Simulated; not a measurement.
This script for a ladder of methods at one geometry of CH₄FNSi, SMILES FC1N[SiH2]1 with the Python package of the program (0.2.0) holds a mistake.

Script `ch4fnsi_methods.py`:
```python
# -*- coding: utf-8 -*-
from pathlib import Path

import dft as az
import numpy as np

ch4fnsi = (
    az.Crystal.molecule()
    .atom("F", (-1.9157, -0.0332, 0.2914))
    .atom("C", (-0.7587, 0.5801, -0.0656))
    .atom("N", (0.3107, 0.3369, 0.8144))
    .atom("Si", (0.6936, -0.4604, -0.6484))
    .atom("H", (-0.8836, 1.5688, -0.4855))
    .atom("H", (0.0559, -0.3308, 1.5259))
    .atom("H", (1.8525, 0.1638, -1.2245))
    .atom("H", (0.7376, -1.8824, -0.2635))
)

calculation = ch4fnsi.calculation().basis(gaussian="def2-SVP").stress()

print("functional    E (Ha)        dipole (D)   HOMO (eV)  LUMO (eV)")
for name in ["cam_b3lyp", "r2scan", "blyp", "lda", "r2scan0"]:
    report = calculation.functional(name).forces().orbitals().run(threads=1, pin="off", runs_dir="runs").report
    lines = Path(report["orbitals_path"]).read_text().splitlines()
    field_of = lambda key: [line.split("=")[1].strip() for line in lines if line.startswith(key)]
    orbitals = [(27.211386 * float(e), s, float(n)) for e, s, n in zip(field_of("Ene="), field_of("Spin="), field_of("Occup="))]
    homo = max(e for e, _, n in orbitals if n > 0.5)
    lumo = min(e for e, _, n in orbitals if n < 0.5)
    dipole = 4.803205 * np.linalg.norm(report["charge_distribution"]["dipole_moment_e_ang"])
    print(f"{name:10s} {report['free_energy_ev'] / 27.211386246:14.6f} {dipole:9.3f} {homo:11.3f} {lumo:10.3f}")
```

Running `python ch4fnsi_methods.py` prints:
```text
functional    E (Ha)        dipole (D)   HOMO (eV)  LUMO (eV)
Traceback (most recent call last):
  File "ch4fnsi_methods.py", line 23, in <module>
    report = calculation.functional(name).forces().orbitals().run(threads=1, pin="off", runs_dir="runs").report
             ~~~~~~~~~~~~~~~~~~~~~~~~~~~~~~~~~~~~~~~~~~~~~~~~~~~~^^^^^^^^^^^^^^^^^^^^^^^^^^^^^^^^^^^^^^^
  ...
dft.RefusalError: invalid value for `basis.gaussian`: such a run doesn't read output.stress; remove what it names
```
(Library frames cut from the traceback.)

What is wrong, and how is it mended?

The fault: a molecule has no stress. Mended:

```diff
--- before
+++ after
@@ -18,3 +18,3 @@
 
-calculation = ch4fnsi.calculation().basis(gaussian="def2-SVP").stress()
+calculation = ch4fnsi.calculation().basis(gaussian="def2-SVP")
```

With that change:

`python ch4fnsi_methods.py` gives:
```text
functional    E (Ha)        dipole (D)   HOMO (eV)  LUMO (eV)
cam_b3lyp     -484.219125     1.210      -7.584      0.483
r2scan        -484.165125     0.876      -5.353     -1.260
blyp          -484.233602     0.765      -4.909     -1.264
lda           -481.678122     0.785      -5.198     -1.524
r2scan0       -484.134774     1.136      -6.496     -0.530
```

What to keep in mind:
- Total energies depend on the basis set; only differences at equal settings carry meaning.
- The geometry is a force-field or estimated start, not a minimum of this method, and the basis set is short of its limit. A lower total doesn't mark the better method: functionals have no common bound, and MP2 and coupled cluster aren't variational.
- Levels such as HOMO and LUMO are orbital energies: with these approximate functionals they aren't the ionisation energy and electron affinity, and their gap isn't the fundamental gap.
- Hardware and time: 18 s on 1 thread of Arm Neoverse V1, with other jobs on the host, peak memory 0.23 GiB.

(A comment or docstring line of the script was reworded after the run, the code is as it ran; lines on the test bed's own set-up are left out of the output.)
